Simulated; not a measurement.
# SnGe: the cost of one run

Method: DFT PBE, scalar-relativistic, plane waves, PAW.

## 1. Starting point

Symmetry: Cmmm, No. 65, orthorhombic system. The conventional cell has a = 3.299 Å, b = 5.358 Å, c = 5.358 Å, α = 90.00°, β = 90.00°, γ = 90.00°. Sn (site symmetry mmm) has 4 Ge at 3.15 Å and 6 Sn at 3.15 to 3.30 Å as nearest neighbours. Ge (site symmetry mmm) has 4 Sn at 3.15 Å and 6 Ge at 3.15 to 3.30 Å as nearest neighbours.

Structure file:

```
Sn Ge
1.0
     1.64956   -2.67900    0.00000
     1.64956    2.67900    0.00000
     0.00000    0.00000    5.35800
Sn Ge
1 1
Direct
  0.50000 0.50000 0.50000
  0.00000 0.00000 0.00000
```

The start is an ordering of an alloy on its end members' structure types: elements ordered on the sites of the Hg type, Ge/Sn on Hg (Cmmm, No. 65).

## 2. Probe: one point on a coarse mesh

input.yaml

```yaml
crystal:
  lattice:
    - [1.64956153, -2.67900116, 0.0]
    - [1.64956153, 2.67900116, 0.0]
    - [0.0, 0.0, 5.35800231]
  atoms:
    - { symbol: Sn, position: [0.5, 0.5, 0.5] }
    - { symbol: Ge, position: [0.0, 0.0, 0.0] }
basis:
  ecutwfc: 420
kpoints:
  mp_grid: { grid: [6, 6, 4] }
hamiltonian:
  xc: pbe
scf:
  occupations: { method: gaussian, width: 0.1 }
  lower_state_search: "off"
output:
  forces: true
  stress: true
  eigenvalues: true
```

Launch:

```sh
dft run input.yaml --threads 1 --pin off --max-ram 2560MiB --backend cpu --events-out ev --progress --plain --runs-dir out
```

**Question.** How long does this run take on 1 thread of AMD EPYC (Zen 3), shared host, and how much memory does it need?

About 3.3 s, with a peak of 0.35 GiB.
